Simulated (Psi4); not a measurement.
# C2H6AlN (SMILES CC#[N+][AlH3-]): DSD-PBEP86/6-31G(d) (density fitting for correlation, spherical functions)

What is the energy change on altering one bond length of C2H6AlN at DSD-PBEP86/6-31G* (density fitting for correlation, spherical functions)? 

Program for the calculation: Psi4 1.11.

3 further runs of the same task are left out: 1 that didn't finish, 2 set aside as unsound or not needed.

## (1) Starting point

The species is C2H6AlN (10 atoms), meant as a singlet with charge 0. As SMILES, `CC#[N+][AlH3-]`. The shape is that of a PBE0-D4/def2-TZVP optimisation.

Bond lengths: C1–C2 1.442 Å, C2–N3 1.143 Å, N3–Al4 2.024 Å, C1–H5 1.091 Å, C1–H6 1.091 Å, C1–H7 1.091 Å, Al4–H8 1.600 Å, Al4–H9 1.600 Å, Al4–H10 1.600 Å. Some angles: C1–C2–N3 180.0°, C2–N3–Al4 179.8°, C2–C1–H5 109.6°, C2–C1–H6 109.7°, C2–C1–H7 109.6°, N3–Al4–H8 99.2°, N3–Al4–H9 99.2°, N3–Al4–H10 99.2°, H5–C1–H6 109.3°, H5–C1–H7 109.3°.

## (2) The energy at DSD-PBEP86/6-31G(d) (density fitting for correlation, spherical functions)

calc.py reads:

```python
import psi4

psi4.set_memory(1600000000)
psi4.set_num_threads(1)
psi4.core.set_output_file('output.dat', False)

mol = psi4.geometry("""
0 1
C     -0.999500     1.544300    -1.216600
C     -0.344500     0.533500    -0.424400
N      0.175300    -0.267700     0.204000
Al     1.099600    -1.682300     1.317900
H     -1.498900     2.258500    -0.560000
H     -1.738400     1.077100    -1.869700
H     -0.261100     2.069000    -1.825000
H      0.538100    -2.991100     0.588600
H      0.491000    -1.317100     2.752000
H      2.621300    -1.275300     1.036200
symmetry c1
""")

psi4.set_options({
    'basis': '6-31G*',
    'reference': 'rks',
    'puream': True,
    'e_convergence': 1e-09,
    'd_convergence': 1e-08,
    'scf_type': 'pk',
    'dft_radial_points': 99,
    'dft_spherical_points': 590,
    'num_frozen_docc': 8,
})

e = psi4.energy('dsd-pbep86', molecule=mol)
print(f'total energy {e:.8f} hartree = {e * 27.211386:.5f} eV')
```

The run is started by

```console
python calc.py
```

output.dat:

```text
[...]
  Running in c1 symmetry.
[...]
  Nuclear repulsion =  131.584283528494694
[...]
  Multiplicity = 1
[...]
  Nalpha       = 19
  Nbeta        = 19
[...]
    Number of basis functions: 72
[...]
   @RKS iter   1:  -376.01056035784518   -1.01228e+00   6.15427e-03 DIIS/ADIIS
[...]
   @RKS iter  10:  -376.12105780598102   -1.39835e-11   5.45645e-09 DIIS
[...]
    Orbital Energies [Eh]
    ---------------------
    Doubly Occupied:
       1A    -57.549427     2A    -15.216166     3A    -10.993497
       4A    -10.952020     5A     -4.569461     6A     -2.965076
       7A     -2.961166     8A     -2.961165     9A     -1.200810
      10A     -1.009018    11A     -0.705398    12A     -0.637857
      13A     -0.624594    14A     -0.624571    15A     -0.498675
      16A     -0.498671    17A     -0.436077    18A     -0.333257
      19A     -0.333235
[...]
  @RKS Final Energy:  -376.12105780598102
   => Energetics <=
    Nuclear Repulsion Energy =            131.5842835284946943
    One-Electron Energy =                -777.4465575018242589
    Two-Electron Energy =                 280.7123358944082838
    DFT Exchange-Correlation Energy =     -10.9711197270597118
    Empirical Dispersion Energy =           0.0000000000000000
    VV10 Nonlocal Energy =                  0.0000000000000000
    Total Energy =                       -376.1210578059810246
[...]
 Multipole Moments:
 ------------------------------------------------------------------------------------
     Multipole            Electronic (a.u.)      Nuclear  (a.u.)        Total (a.u.)
 ------------------------------------------------------------------------------------
 L = 1.  Multiply by 2.5417464519 to convert [e a0] to [Debye]
 Dipole X            :          0.3915077           -1.9450842           -1.5535765
 Dipole Y            :         -0.6181221            3.0049627            2.3868407
 Dipole Z            :          0.4785931           -2.3539534           -1.8753603
 Magnitude           :                                                    3.4099244
[...]
```

On the terminal:

```text
total energy -376.37005464 hartree = -10241.55084 eV
```

Run time: 22 s. Hardware: 1 thread of Intel Xeon Platinum 8259CL at 2.50GHz (Skylake/Cascade Lake), shared host; peak memory 1.2 GiB.

## (3) The distorted shape at the same level

c2h6aln.in reads:

```
memory 1600 MB

molecule molecule1 {
  C     -1.110281     1.465580    -1.125322
  C     -0.455281     0.454780    -0.333122
  N      0.064519    -0.346420     0.295278
  Al     0.988819    -1.761020     1.409178
  H     -1.609681     2.179780    -0.468722
  H     -1.849181     0.998380    -1.778422
  H     -0.261100     2.069000    -1.825000
  H      0.427319    -3.069820     0.679878
  H      0.380219    -1.395820     2.843278
  H      2.510519    -1.354020     1.127478
  symmetry c1
}

set basis 6-31G*
set reference rks
set puream true
set e_convergence 1e-09
set d_convergence 1e-08
set scf_type pk
set dft_radial_points 99
set dft_spherical_points 590
set num_frozen_docc 8

result, w = energy('dsd-pbep86', return_wfn=True)
```

The run is started by

```console
psi4 c2h6aln.in c2h6aln.out -n 1
```

c2h6aln.out:

```text
[...]
  Running in c1 symmetry.
[...]
  Nuclear repulsion =  131.009592753373170
[...]
  Multiplicity = 1
[...]
  Nalpha       = 19
  Nbeta        = 19
[...]
    Number of basis functions: 72
[...]
   @RKS iter   1:  -375.99400859905796   -1.07704e+00   6.12702e-03 DIIS/ADIIS
[...]
   @RKS iter  11:  -376.10707936139374   -8.01492e-12   9.07405e-09 DIIS
[...]
    Orbital Energies [Eh]
    ---------------------
    Doubly Occupied:
       1A    -57.549434     2A    -15.216267     3A    -10.993959
       4A    -10.967291     5A     -4.569467     6A     -2.965081
       7A     -2.961172     8A     -2.961170     9A     -1.200764
      10A     -0.999313    11A     -0.701253    12A     -0.637431
      13A     -0.625233    14A     -0.597754    15A     -0.498836
      16A     -0.491598    17A     -0.436085    18A     -0.333249
      19A     -0.333197
[...]
  @RKS Final Energy:  -376.10707936139374
   => Energetics <=
    Nuclear Repulsion Energy =            131.0095927533731697
    One-Electron Energy =                -776.3429487901728407
    Two-Electron Energy =                 280.1821788421724477
    DFT Exchange-Correlation Energy =     -10.9559021667665757
    Empirical Dispersion Energy =           0.0000000000000000
    VV10 Nonlocal Energy =                  0.0000000000000000
    Total Energy =                       -376.1070793613937440
[...]
 Multipole Moments:
 ------------------------------------------------------------------------------------
     Multipole            Electronic (a.u.)      Nuclear  (a.u.)        Total (a.u.)
 ------------------------------------------------------------------------------------
 L = 1.  Multiply by 2.5417464519 to convert [e a0] to [Debye]
 Dipole X            :          0.2991264           -1.8486092           -1.5494828
 Dipole Y            :         -0.6859567            3.0735170            2.3875603
 Dipole Z            :          0.5568346           -2.4334439           -1.8766093
 Magnitude           :                                                    3.4092527
[...]
```

Wall time 23 s (1 thread of Intel Xeon Platinum 8259CL at 2.50GHz (Skylake/Cascade Lake), shared host); peak memory 1.2 GiB.

## (4) Outcome

At DSD-PBEP86/6-31G* (density fitting for correlation, spherical functions), 8 core orbitals frozen:

| quantity | value |
| --- | --- |
| first shape: total energy | -376.37005 Eh |
| first shape: HOMO energy (SCF part's orbitals) | -9.07 eV |
| first shape: LUMO energy (SCF part's orbitals) | 1.93 eV |
| first shape: HOMO–LUMO gap (SCF part's orbitals) | 10.99 eV |
| distorted shape: total energy | -376.35754 Eh |
| distorted shape: HOMO energy (SCF part's orbitals) | -9.07 eV |
| distorted shape: LUMO energy (SCF part's orbitals) | 1.54 eV |
| distorted shape: HOMO–LUMO gap (SCF part's orbitals) | 10.61 eV |
| energy change with the C1–H7 bond stretched from 1.091 to 1.255 Å | 0.341 eV |

**Reading.** With the C1–H7 bond stretched from 1.091 to 1.255 Å the energy rises by 0.34 eV (32.9 kJ/mol). The first shape isn't relaxed at this level, so the change isn't measured from a minimum.
